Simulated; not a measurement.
# CrTe3: from a guess to a relaxed structure, part 2 of 3

Aim: relax a trial structure of CrTe3 and see where it ends.

DFT PBE, scalar-relativistic, plane waves, PAW. Earlier steps stand in the parts before.

## Step 4: Coarse relaxation, continued

The end of the coarse run is made exact in the group found at a tolerance of 0.06 Å and reduced to its primitive cell.

Input file input.yaml:

```yaml
crystal:
  lattice:
    - [6.3954902272, 0.0, 0.0]
    - [-3.1977451136, 5.5386570064, 0.0]
    - [0.0, 0.0, 3.224885721]
  atoms:
    - { symbol: Cr, position: [0.0, 0.0, 0.0], spin: 4.85 }
    - { symbol: Te, position: [0.5, 0.0, 0.5] }
    - { symbol: Te, position: [0.0, 0.5, 0.5] }
    - { symbol: Te, position: [0.5, 0.5, 0.5] }
basis:
  ecutwfc: 420
kpoints:
  mp_grid: { grid: [3, 3, 6] }
hamiltonian:
  xc: pbe
scf:
  occupations: { method: gaussian, width: 0.1 }
  lower_state_search: "off"
output:
  forces: true
  stress: true
  eigenvalues: true
  populations: true
magnetization:
  spin_polarized: true
relax:
  adjacent_minimum: "off"
  f_tol: 0.04
  max_steps: 70
  cell: { stress_tol: 0.4 }
```

The run is started by

```console
$ dft run input.yaml --threads 1 --pin off --max-ram 2560MiB --backend cpu --events-out ev --progress --plain --runs-dir out
```

Output:

```text
Warning: RAYON_NUM_THREADS=1 ignored (pool sized by the plan → 1); use --threads N
Engine: dft, aarch64-unknown-linux-gnu
Pseudopotentials: kind: paw
Pseudopotential: Cr, paw, valence charge 14, recommended cutoff 420 eV (normal), Cr.paw
Pseudopotential: Te, paw, valence charge 16, recommended cutoff 420 eV (normal), Te.paw
Functional definition: PBE
  parameter kappa = 0.804
  parameter beta = 0.06672455060314922
  exchange = pbe_x(kappa = kappa, mu = beta*pi^2/3)
  correlation = pbe_c(beta = beta)
Crystal: 4 atoms, lattice volume = 114.233 Å³
Basis set: ecut = 420 eV, 2219 PW (Γ), exchange–correlation on 90×90×48 points (8 copies of the dense FFT grid, shifted against one another)
Bands: 41, of which v1, the nominal top of the filled ones, is band 31 counted from 1 (30 counted from 0)
Symmetry: 24 space group operations
Space group: P6/mmm (ITA 191), of the structure as read, at distance tolerance 4.9e-5 Å
Magnetic group: BNS 191.233 (UNI 1463), of the structure as read, at distance tolerance 4.9e-5 Å
k-points: 12 of 54
Non-local potential: Cr, projectors of the file, l = 0: 3, l = 1: 2, l = 2: 3, l = 3: 1
Non-local potential: Te, projectors of the file, l = 0: 2, l = 1: 2, l = 2: 2, l = 3: 2
PAW form: soft (Blöchl's): semilocal exchange-correlation on the pseudo side does not see the compensation charge
PAW one-centre angular grid: Cr, 590 points (default); XC on 64 Gauss nodes
PAW one-centre angular grid: Te, 590 points (default); XC on 64 Gauss nodes
Initial density: superposition of atomic densities (chi_scale 0.1, normalization cell)
Starting moments: Σ|m| = 4.85 μB on 1 of 4 sites
Initial wavefunctions: pseudopotential atomic-orbital guess
Functional: x = pbe(κ = 0.804, μ = 0.2195149727645171), c = pbe(β = 0.06672455060314922)
SCF iter   1: F=—  HF=-24315.248922 eV  |F-HF|=—  |Δ(HF+E_count)|=         —  Δρ=4.43e-2 (↑4.43e-2 ↓7.80e-3)  dr2=5.13e0  dr2_m=4.41e-1  M=4.021 μB ∫|m|=4.420 μB  β_m=0.30  ethr=3.10e-3  ⟨swp⟩=8.9  Hψ=4220  notcnv=0
preconditioner: auto → Kerker (q_TF=auto, 2.464 Å⁻¹)  [metal: Δε(μ)=0.044 eV  Ē_g=8.122 eV  σ=0.100 eV  W_gap=0.24  n_scr=32 (ndim 8)  ℏωp=17.0 eV  f_vac=0.000  D(μ)=4.84/eV (n_scr^D=44)]
spin=Collinear: Kerker preconditioning applied to the charge; magnetization (m = ρ↑ − ρ↓) channel mixes plain (no charge-response kernel on spin).
SCF iter   2: F=—  HF=-24314.982952 eV  |F-HF|=—  |Δ(HF+E_count)|=   2.66e-1  Δρ=1.88e-2 (↑1.88e-2 ↓5.47e-3)  dr2=4.17e-1  dr2_m=6.08e-2  M=4.605 μB ∫|m|=5.094 μB  β_m=0.30  ethr=3.10e-3  ⟨swp⟩=2.5  Hψ=1479  notcnv=0  defer=59
Mixer restart at iter 2: flushing history
spin-set hold released at iteration 2 (the charge has settled, or the pull on large starting moments outlasts its swing): the magnetisation degrees of freedom join the quasi-Newton model from the next iteration; the mixer history was flushed
SCF iter   3: F=—  HF=-24314.912414 eV  |F-HF|=—  |Δ(HF+E_count)|=   7.05e-2  Δρ=6.04e-3 (↑6.04e-3 ↓3.94e-3)  dr2=1.28e-1  dr2_m=1.33e-2  M=4.339 μB ∫|m|=5.028 μB  β_m=0.30  ethr=6.73e-4  ⟨swp⟩=2.4  Hψ=1938  notcnv=0  defer=64
SCF iter   4: F=—  HF=-24314.909979 eV  |F-HF|=—  |Δ(HF+E_count)|=   2.44e-3  Δρ=3.87e-3 (↑3.87e-3 ↓3.18e-3)  dr2=4.70e-2  dr2_m=3.89e-3  M=4.365 μB ∫|m|=5.086 μB  β_m=0.65  ethr=2.07e-4  ⟨swp⟩=1.1  Hψ=916  notcnv=0  defer=64
SCF iter   5: F=—  HF=-24314.916458 eV  |F-HF|=—  |Δ(HF+E_count)|=   6.48e-3  Δρ=8.84e-4 (↑8.84e-4 ↓7.55e-4)  dr2=1.94e-3  dr2_m=2.64e-4  M=4.291 μB ∫|m|=5.213 μB  β_m=0.79  ethr=7.59e-5  ⟨swp⟩=2.0  Hψ=1799  notcnv=0  defer=62
SCF iter   6: F=—  HF=-24314.917581 eV  |F-HF|=—  |Δ(HF+E_count)|=   1.12e-3  Δρ=8.22e-4 (↑8.22e-4 ↓1.57e-4)  dr2=1.25e-3  dr2_m=1.86e-4  M=4.287 μB ∫|m|=5.243 μB  β_m=0.84  ethr=3.14e-6  ⟨swp⟩=2.0  Hψ=1311  notcnv=0  defer=62
SCF iter   7: F=—  HF=-24314.917536 eV  |F-HF|=—  |Δ(HF+E_count)|=   4.53e-5  Δρ=6.61e-5 (↑6.61e-5 ↓4.97e-5)  dr2=2.44e-5  dr2_m=7.22e-7  M=4.279 μB ∫|m|=5.240 μB  β_m=0.92  ethr=2.02e-6  ⟨swp⟩=1.6  Hψ=980  notcnv=0  defer=63
SCF iter   8: F=—  HF=-24314.917538 eV  |F-HF|=—  |Δ(HF+E_count)|=   1.70e-6  Δρ=7.08e-5 (↑7.08e-5 ↓1.61e-5)  dr2=9.57e-6  dr2_m=1.17e-6  M=4.278 μB ∫|m|=5.239 μB  β_m=0.96  ethr=3.93e-8  ⟨swp⟩=2.0  Hψ=1169  notcnv=0  defer=66
SCF iter   9: F=—  HF=-24314.917537 eV  |F-HF|=—  |Δ(HF+E_count)|=   5.02e-7  Δρ=7.21e-6 (↑7.21e-6 ↓6.21e-6)  dr2=3.39e-7  dr2_m=6.70e-9  M=4.279 μB ∫|m|=5.240 μB  β_m=0.96  ethr=1.54e-8  ⟨swp⟩=1.7  Hψ=990  notcnv=0  defer=66
SCF iter  10: F=—  HF=-24314.917537 eV  |F-HF|=—  |Δ(HF+E_count)|=   1.03e-8  Δρ=6.29e-6 (↑6.29e-6 ↓2.43e-6)  dr2=1.64e-7  dr2_m=8.66e-9  M=4.280 μB ∫|m|=5.240 μB  β_m=0.98  ethr=1.61e-10  ⟨swp⟩=10.5  Hψ=4178  notcnv=0
SCF iter  11: F=-24314.917537 eV  HF=-24314.917537 eV  |F-HF|=4.87e-9  |Δ(HF+E_count)|=   2.48e-9  Δρ=1.04e-6 (↑1.04e-6 ↓6.81e-7)  dr2=8.99e-9  dr2_m=1.54e-10  M=4.280 μB ∫|m|=5.240 μB  ethr=1.61e-10  ⟨swp⟩=3.4  Hψ=2122  notcnv=0
SCF 1 converged in 11 iterations: F = -24314.917537 eV  dr2 = 8.99e-9
relax step   1: F+E_penalty+E_count = -24314.91753708 eV  Δ(F+E_penalty+E_count) = +0.000e0 eV  max|allowed force component| = 4.418e-29 eV/Å  Δτ_max = 0.0000 Å  P = +0.440 GPa  Ω = 114.233 Å³  (11 SCF iters, dr2 threshold 1.00e-7 eV, accepted)
Crystal: 4 atoms, lattice volume = 115.228 Å³
Basis set: ecut = 420 eV, 2243 PW (Γ), exchange–correlation on 90×90×48 points (8 copies of the dense FFT grid, shifted against one another)
Initial density: handed on by an earlier stage of this run
Starting moments: Σ|m| = 4.85 μB on 1 of 4 sites; this step starts from the density that it was given
Initial wavefunctions: those handed on with the density
iter 1 solved again at ethr=2.41e-5 eV; its pass at ethr=3.10e-3 eV (dr2=1.49e-2 eV) is discarded
SCF iter   1: F=—  HF=-24314.953225 eV  |F-HF|=—  |Δ(HF+E_count)|=         —  Δρ=2.83e-3 (↑2.83e-3 ↓2.01e-3)  dr2=1.38e-2  dr2_m=4.75e-3  M=4.520 μB ∫|m|=5.171 μB  β_m=0.30  ethr=2.41e-5  ⟨swp⟩=2.0  Hψ=4953  notcnv=0
preconditioner: auto → Kerker (q_TF=auto, 2.461 Å⁻¹)  [metal: Δε(μ)=0.059 eV  Ē_g=7.999 eV  σ=0.100 eV  W_gap=0.30  n_scr=32 (ndim 8)  ℏωp=16.9 eV  f_vac=0.000  D(μ)=4.01/eV (n_scr^D=32)]
spin=Collinear: Kerker preconditioning applied to the charge; magnetization (m = ρ↑ − ρ↓) channel mixes plain (no charge-response kernel on spin).
SCF iter   2: F=—  HF=-24314.953587 eV  |F-HF|=—  |Δ(HF+E_count)|=   3.62e-4  Δρ=1.40e-3 (↑1.24e-3 ↓1.40e-3)  dr2=3.17e-3  dr2_m=1.45e-3  M=4.508 μB ∫|m|=5.158 μB  β_m=0.39  ethr=2.23e-5  ⟨swp⟩=1.5  Hψ=1026  notcnv=0
SCF iter   3: F=—  HF=-24314.954408 eV  |F-HF|=—  |Δ(HF+E_count)|=   8.21e-4  Δρ=8.85e-4 (↑8.85e-4 ↓8.48e-4)  dr2=2.06e-3  dr2_m=5.92e-4  M=4.530 μB ∫|m|=5.148 μB  β_m=0.49  ethr=5.11e-6  ⟨swp⟩=1.2  Hψ=990  notcnv=0
SCF iter   4: F=—  HF=-24314.954651 eV  |F-HF|=—  |Δ(HF+E_count)|=   2.43e-4  Δρ=2.62e-4 (↑2.62e-4 ↓1.52e-4)  dr2=8.75e-5  dr2_m=3.22e-5  M=4.546 μB ∫|m|=5.130 μB  β_m=0.75  ethr=3.32e-6  ⟨swp⟩=2.0  Hψ=1227  notcnv=0
SCF iter   5: F=—  HF=-24314.954672 eV  |F-HF|=—  |Δ(HF+E_count)|=   2.11e-5  Δρ=8.25e-5 (↑8.25e-5 ↓3.37e-5)  dr2=1.48e-5  dr2_m=2.14e-6  M=4.548 μB ∫|m|=5.127 μB  β_m=0.86  ethr=1.41e-7  ⟨swp⟩=2.1  Hψ=1621  notcnv=0
SCF iter   6: F=—  HF=-24314.954672 eV  |F-HF|=—  |Δ(HF+E_count)|=   7.92e-7  Δρ=4.17e-5 (↑4.17e-5 ↓1.27e-5)  dr2=3.89e-6  dr2_m=4.31e-7  M=4.547 μB ∫|m|=5.127 μB  β_m=0.93  ethr=2.39e-8  ⟨swp⟩=1.5  Hψ=1026  notcnv=0
SCF iter   7: F=-24314.954672 eV  HF=-24314.954672 eV  |F-HF|=7.77e-9  |Δ(HF+E_count)|=   1.10e-8  Δρ=5.01e-6 (↑5.01e-6 ↓4.01e-6)  dr2=6.72e-8  dr2_m=1.18e-8  M=4.547 μB ∫|m|=5.126 μB  ethr=6.45e-10  ⟨swp⟩=4.9  Hψ=3918  notcnv=0
SCF 2 converged in 7 iterations: F = -24314.954672 eV  dr2 = 6.72e-8
relax step   2: F+E_penalty+E_count = -24314.95467238 eV  Δ(F+E_penalty+E_count) = -3.714e-2 eV  max|allowed force component| = 2.104e-30 eV/Å  Δτ_max = 0.0000 Å  P = -0.208 GPa  Ω = 115.228 Å³  energy of the carried Pulay correction = -2.087e-4 eV  (7 SCF iters, dr2 threshold 4.00e-7 eV, accepted)
Crystal: 4 atoms, lattice volume = 114.098 Å³
Basis set: ecut = 420 eV, 2183 PW (Γ), exchange–correlation on 90×90×48 points (8 copies of the dense FFT grid, shifted against one another)
iter 1 solved again at ethr=9.85e-6 eV; its pass at ethr=3.10e-3 eV (dr2=6.11e-3 eV) is discarded
SCF iter   1: F=—  HF=-24314.957341 eV  |F-HF|=—  |Δ(HF+E_count)|=         —  Δρ=1.01e-3 (↑1.01e-3 ↓8.45e-4)  dr2=6.16e-3  dr2_m=5.38e-4  M=4.656 μB ∫|m|=5.121 μB  β_m=0.30  ethr=9.85e-6  ⟨swp⟩=1.7  Hψ=5017  notcnv=0
preconditioner: auto → Kerker (q_TF=auto, 2.465 Å⁻¹)  [metal: Δε(μ)=0.045 eV  Ē_g=8.055 eV  σ=0.100 eV  W_gap=0.25  n_scr=32 (ndim 8)  ℏωp=17.0 eV  f_vac=0.000  D(μ)=3.95/eV (n_scr^D=32)]
spin=Collinear: Kerker preconditioning applied to the charge; magnetization (m = ρ↑ − ρ↓) channel mixes plain (no charge-response kernel on spin).
SCF iter   2: F=—  HF=-24314.957226 eV  |F-HF|=—  |Δ(HF+E_count)|=   1.14e-4  Δρ=6.52e-4 (↑6.52e-4 ↓5.95e-4)  dr2=2.08e-3  dr2_m=3.02e-4  M=4.653 μB ∫|m|=5.117 μB  β_m=0.40  ethr=9.85e-6  ⟨swp⟩=1.2  Hψ=994  notcnv=0
SCF iter   3: F=—  HF=-24314.957286 eV  |F-HF|=—  |Δ(HF+E_count)|=   6.01e-5  Δρ=3.65e-4 (↑3.65e-4 ↓3.33e-4)  dr2=1.13e-3  dr2_m=8.09e-5  M=4.663 μB ∫|m|=5.117 μB  β_m=0.47  ethr=3.35e-6  ⟨swp⟩=1.1  Hψ=986  notcnv=0
SCF iter   4: F=—  HF=-24314.957190 eV  |F-HF|=—  |Δ(HF+E_count)|=   9.68e-5  Δρ=1.21e-4 (↑8.97e-5 ↓1.21e-4)  dr2=6.12e-5  dr2_m=5.09e-6  M=4.672 μB ∫|m|=5.113 μB  β_m=0.74  ethr=1.83e-6  ⟨swp⟩=2.0  Hψ=1061  notcnv=0
SCF iter   5: F=—  HF=-24314.957206 eV  |F-HF|=—  |Δ(HF+E_count)|=   1.62e-5  Δρ=1.05e-4 (↑1.05e-4 ↓3.07e-5)  dr2=1.60e-5  dr2_m=3.32e-6  M=4.673 μB ∫|m|=5.111 μB  β_m=0.80  ethr=9.86e-8  ⟨swp⟩=2.0  Hψ=1653  notcnv=0
SCF iter   6: F=—  HF=-24314.957207 eV  |F-HF|=—  |Δ(HF+E_count)|=   9.36e-7  Δρ=1.12e-5 (↑1.12e-5 ↓1.02e-5)  dr2=9.03e-7  dr2_m=1.30e-8  M=4.672 μB ∫|m|=5.110 μB  β_m=0.90  ethr=2.58e-8  ⟨swp⟩=2.0  Hψ=1367  notcnv=0
SCF iter   7: F=-24314.957207 eV  HF=-24314.957207 eV  |F-HF|=2.53e-7  |Δ(HF+E_count)|=   2.04e-7  Δρ=1.39e-5 (↑1.39e-5 ↓3.91e-6)  dr2=3.24e-7  dr2_m=5.46e-8  M=4.671 μB ∫|m|=5.110 μB  ethr=6.45e-10  ⟨swp⟩=6.5  Hψ=3832  notcnv=0
SCF 3 converged in 7 iterations: F = -24314.957207 eV  dr2 = 3.24e-7
relax step   3: F+E_penalty+E_count = -24314.95720670 eV  Δ(F+E_penalty+E_count) = -2.534e-3 eV  max|allowed force component| = 1.762e-29 eV/Å  Δτ_max = 0.0000 Å  P = +0.264 GPa  Ω = 114.098 Å³  energy of the carried Pulay correction = +1.549e-5 eV  (7 SCF iters, dr2 threshold 4.00e-7 eV, accepted)
[... 11 lines left out ...]
relax step   4: F+E_penalty+E_count = -24314.95794934 eV  Δ(F+E_penalty+E_count) = -7.426e-4 eV  max|allowed force component| = 4.036e-29 eV/Å  Δτ_max = 0.0000 Å  P = -0.016 GPa  Ω = 114.738 Å³  energy of the carried Pulay correction = -1.123e-4 eV  (6 SCF iters, dr2 threshold 4.00e-7 eV, accepted)
Initial wavefunctions: pseudopotential atomic-orbital guess (no wavefunctions were taken with the density)
iter 1 solved again at ethr=1.09e-7 eV; its pass at ethr=3.10e-3 eV (dr2=6.76e-5 eV) is discarded
SCF iter   1: F=—  HF=-24314.957361 eV  |F-HF|=—  |Δ(HF+E_count)|=         —  Δρ=1.49e-4 (↑1.49e-4 ↓9.98e-5)  dr2=1.59e-6  dr2_m=1.37e-6  M=4.646 μB ∫|m|=5.109 μB  β_m=0.30  ethr=1.09e-7  ⟨swp⟩=3.8  Hψ=6779  notcnv=0
preconditioner: auto → Kerker (q_TF=auto, 2.462 Å⁻¹)  [metal: Δε(μ)=0.067 eV  Ē_g=8.045 eV  σ=0.100 eV  W_gap=0.35  n_scr=32 (ndim 8)  ℏωp=17.0 eV  f_vac=0.000  D(μ)=3.95/eV (n_scr^D=32)]
spin=Collinear: Kerker preconditioning applied to the charge; magnetization (m = ρ↑ − ρ↓) channel mixes plain (no charge-response kernel on spin).
SCF iter   2: F=—  HF=-24314.957784 eV  |F-HF|=—  |Δ(HF+E_count)|=   4.23e-4  Δρ=1.05e-4 (↑1.05e-4 ↓7.04e-5)  dr2=9.92e-7  dr2_m=6.88e-7  M=4.646 μB ∫|m|=5.109 μB  β_m=0.64  ethr=2.56e-9  ⟨swp⟩=2.0  Hψ=1442  notcnv=0
SCF iter   3: F=—  HF=-24314.958199 eV  |F-HF|=—  |Δ(HF+E_count)|=   4.16e-4  Δρ=3.32e-5 (↑3.32e-5 ↓8.17e-6)  dr2=1.31e-6  dr2_m=2.86e-7  M=4.646 μB ∫|m|=5.109 μB  β_m=0.48  ethr=1.60e-9  ⟨swp⟩=2.0  Hψ=1709  notcnv=0
SCF iter   4: F=—  HF=-24314.958203 eV  |F-HF|=—  |Δ(HF+E_count)|=   3.72e-6  Δρ=3.87e-6 (↑3.87e-6 ↓2.12e-6)  dr2=1.94e-8  dr2_m=7.03e-9  M=4.646 μB ∫|m|=5.109 μB  β_m=0.74  ethr=1.60e-9  ⟨swp⟩=2.0  Hψ=1240  notcnv=0
SCF iter   5: F=—  HF=-24314.958217 eV  |F-HF|=—  |Δ(HF+E_count)|=   1.36e-5  Δρ=8.42e-7 (↑8.17e-7 ↓8.42e-7)  dr2=4.54e-9  dr2_m=1.59e-10  M=4.646 μB ∫|m|=5.109 μB  β_m=0.87  ethr=3.14e-11  ⟨swp⟩=2.0  Hψ=1489  notcnv=0
SCF iter   6: F=—  HF=-24314.958217 eV  |F-HF|=—  |Δ(HF+E_count)|=   3.96e-9  Δρ=1.27e-6 (↑1.27e-6 ↓2.69e-7)  dr2=2.58e-9  dr2_m=5.22e-10  M=4.646 μB ∫|m|=5.109 μB  β_m=0.93  ethr=4.13e-12  ⟨swp⟩=5.5  Hψ=3301  notcnv=0
SCF iter   7: F=-24314.958217 eV  HF=-24314.958217 eV  |F-HF|=8.88e-10  |Δ(HF+E_count)|=  8.73e-11  Δρ=7.20e-7 (↑7.20e-7 ↓1.02e-7)  dr2=9.97e-10  dr2_m=1.25e-10  M=4.646 μB ∫|m|=5.109 μB  ethr=4.13e-12  ⟨swp⟩=3.0  Hψ=2091  notcnv=0
SCF 5 converged in 7 iterations: F = -24314.958217 eV  dr2 = 9.97e-10
relax step   5: F+E_penalty+E_count = -24314.95821656 eV  Δ(F+E_penalty+E_count) = -2.672e-4 eV  max|allowed force component| = 1.683e-29 eV/Å  Δτ_max = 0.0000 Å  P = -0.015 GPa  Ω = 114.738 Å³  stress off target by 1.26e-1 GPa  SCF on the basis re-selected at this cell (its energy is not comparable with the rows above)  (7 SCF iters)
basis re-selected at this cell: Δ(F+E_penalty+E_count) = -2.672e-4 eV, ΔP = +0.002 GPa vs the last step (what re-selecting the basis moved, of the pressure what is left beyond the Pulay correction that the steps carried, after the strain that the cell walked since its last selection, with what the two solves' SCF thresholds leave and, on support functions, any second-order correction that the steps lacked; it is no measure of the basis error at this ecutwfc). This SCF's stress stands 1.26e-1 GPa from its target on what of the cell is left free (relax.cell.stress_tol is 4.00e-1 GPa) and its largest allowed force component is 1.68e-29 eV/Å (relax.f_tol is 4.00e-2 eV/Å): within both
SCF converged after 7 iterations
Magnetization: 4.6458 μB (33.3229 up, 28.6771 down)
Absolute magnetization: 5.1136 μB (∫|ρ↑−ρ↓|, with the PAW one-centre terms)
Spin contamination: 0.2900 ħ² per cell (⟨S²⟩ above its minimum at these occupations)
Per-site moments (μB) at R_I (Å): [(4.3640652011321714, 1.286381335827027), (-0.06077881967335642, 1.286381335827027), (-0.06077881967335704, 1.286381335827027), (-0.060778819673357055, 1.286381335827027)]
Free energy (F): -24314.958217 eV
Harris-Foulkes:  -24314.958217 eV  (|F-HF|=8.88e-10)
Internal energy: -24314.938452 eV  (E = F + TS)
E sigma→0 (E₀):  -24314.948334 eV
Entropy (-TS):   -0.019765 eV (-4.941 meV/atom)
Fermi energy:    10.210353 eV
--- Per-component energies (eV) ---
  E_band       = -995.347827
  E_kinetic    = 882.242116
  E_local      = -5142.787346  (includes V_loc(G=0)·N_el)
  E_nonlocal   = -842.891908
  E_hartree    = 2991.031840
  E_xc         = -508.666141
  E_vxc        = -485.150692  (∫ρ·V_xc dr)
  E_paw        = -15188.500047  (= ΣΔE_a)
  E_vpaw       = -1388.824798  (= ΣTr[D̂ρ^β])
  E_aug_tail   = -0.000215  (compensation charges beyond the density's cutoff)
  E_ewald      = -6505.366752
  E_smearing   = -0.019765  (= −TS)
  E_closure    = -0.000000  (closes the sum)
  Σ components = -24314.958217   (vs F -24314.958217, Δ=0.00e0)
--- Forces (eV/Å), atoms counted from 1 ---
  atom   1  Cr    -0.00000000     0.00000000     0.00000000
  atom   2  Te     0.00000000     0.00000000     0.00000000
  atom   3  Te     0.00000000     0.00000000     0.00000000
  atom   4  Te     0.00000000    -0.00000000     0.00000000
  max |Σ_I F_I| component: 1.58e-29 eV/Å
--- Stress (GPa, compression-positive) ---
        0.040983       0.000000      -0.000000
        0.000000       0.040983       0.000000
       -0.000000       0.000000      -0.125859
  P = ⅓ Tr σ = -0.0146 GPa (-0.146 kbar)
--- Band table (eV; the first three rows and the last of 24) ---
  k-point 0 ↑: bands = ["-62.2171", "-33.6544", "-33.6061", "-33.6061", "-27.2932", "-27.2735", "-27.2735", "-27.2265", "-27.2145", "-27.2145", "-27.2008", "-27.2008", "-27.1967", "-27.1842", "-27.1836", "-27.1836", "-27.1565", "-27.1565", "-27.1374", "-3.5045", "-1.2464", "-1.2464", "3.7961", "5.1080", "5.1080", "7.0895", "9.0376", "9.1203", "9.1203", "9.5583", "9.5583", "10.4351", "11.4025", "11.4025", "11.8529", "13.6341", "13.6341", "16.1017", "16.3057", "16.3057", "16.8795"]
  k-point 1 ↑: bands = ["-62.2159", "-33.6696", "-33.6048", "-33.6048", "-27.2744", "-27.2543", "-27.2543", "-27.2324", "-27.2198", "-27.2198", "-27.2061", "-27.2061", "-27.2019", "-27.1828", "-27.1822", "-27.1822", "-27.1561", "-27.1561", "-27.1370", "-3.1414", "-0.8787", "-0.8787", "4.1303", "5.4263", "5.4263", "7.6333", "8.5493", "9.1259", "9.1259", "9.4081", "9.4081", "9.6419", "10.7724", "11.0580", "11.0580", "11.7623", "11.7623", "16.3521", "16.3521", "16.4770", "16.6543"]
  k-point 2 ↑: bands = ["-62.2136", "-33.6999", "-33.6020", "-33.6020", "-27.2440", "-27.2383", "-27.2304", "-27.2304", "-27.2183", "-27.2183", "-27.2168", "-27.2168", "-27.2124", "-27.1782", "-27.1771", "-27.1771", "-27.1552", "-27.1552", "-27.1363", "-2.1788", "0.1098", "0.1098", "4.9627", "5.4070", "6.1829", "6.1829", "7.4462", "7.4462", "9.1328", "9.2963", "9.2963", "9.4051", "9.4051", "9.6614", "11.5946", "12.5450", "12.5450", "13.5545", "13.8418", "13.8418", "15.4569"]
  k-point 11 ↓: bands = ["-58.0554", "-29.6489", "-29.4679", "-29.4679", "-27.2431", "-27.2431", "-27.2400", "-27.2358", "-27.2358", "-27.2343", "-27.2092", "-27.2092", "-27.1975", "-27.1955", "-27.1866", "-27.1866", "-27.1719", "-27.1703", "-27.1703", "-0.6258", "-0.6258", "0.6793", "4.7255", "4.7255", "5.7550", "7.6598", "7.6610", "7.6610", "10.1010", "10.1010", "11.3271", "11.5790", "12.3408", "12.3408", "12.4851", "12.4851", "14.5303", "14.5303", "14.5944", "14.9949", "16.0054"]
--- Relaxed structure (4 steps of the walk, 4 accepted, 1 SCFs on fresh bases) ---
  F+E_penalty+E_count = -24314.95821656 eV   max|allowed force component| = 1.683e-29 eV/Å   (the final SCF, on the basis selected at the relaxed cell)
  cell:  # Å, volume = 114.7376 Å³
    - [6.518005440161383, 0.0, 3.384715590087435e-34]
    - [-3.2590027200806917, 5.644758293184931, -1.4176262641056911e-18]
    - [1.706721547271919e-34, -8.254135779742488e-19, 3.1185002080655204]
  atoms:
    - { symbol: Cr, position: [-5.541640497150972e-36, -2.3147714397446792e-36, -7.776155494206467e-38] }
    - { symbol: Te, position: [0.5, 0.0, 0.5000000000000001] }
    - { symbol: Te, position: [5.554770787084729e-17, 0.5000000000000001, 0.5000000000000001] }
    - { symbol: Te, position: [0.5, 0.5000000000000001, 0.5000000000000001] }
--- Löwdin populations: 4 sites ---
  site symbol       q [e]    m [muB]
     0     Cr     13.6079     4.8332
     1     Te     16.0415    -0.0847
     2     Te     16.0415    -0.0847
     3     Te     16.0415    -0.0847
  spilling = 0.004317 (of n_electrons = 62.000000)
```

Run time: 30 s. Hardware: 1 thread of Arm Neoverse V2, shared host; peak memory 0.44 GiB.

Relaxation path:

```csv
step,energy from step 1 (eV/cell),largest force component (eV/Å),pressure (GPa),volume (Å³)
1,0.0000,0.0000,0.44,114.23
2,-0.0371,0.0000,-0.21,115.23
3,-0.0397,0.0000,0.26,114.10
4,-0.0404,0.0000,-0.02,114.74
5,-0.0407,0.0000,-0.01,114.74
```

Step 1 is the start. Step 5 repeats the geometry before it on a plane-wave basis chosen anew for that cell, so its energy need not be comparable with the rows above.

|  | before | after | change |
| --- | --- | --- | --- |
| a (Å) | 6.395 | 6.518 | +1.9 % |
| b (Å) | 6.395 | 6.518 | +1.9 % |
| c (Å) | 3.225 | 3.119 | -3.3 % |
| volume (Å³/atom) | 28.56 | 28.68 | +0.4 % |
| shortest distance (Å) | 3.198 | 3.119 | -2.5 % |
| space group (0.01 Å) | P6/mmm | P6/mmm | same |

Forces and stress were held to the start's 24 operations: a distortion of lower symmetry was not tested.

By site:

| atom | moment in the atom's sphere (μB) | Löwdin electrons |
| --- | --- | --- |
| Cr1 | 4.36 | 13.61 |
| Te2 | -0.06 | 16.04 |
| Te3 | -0.06 | 16.04 |
| Te4 | -0.06 | 16.04 |

The Löwdin counts miss 0.27 of the 62 electrons, which the atomic orbitals do not span, so they are no charges.

[end of part 2 of 3]
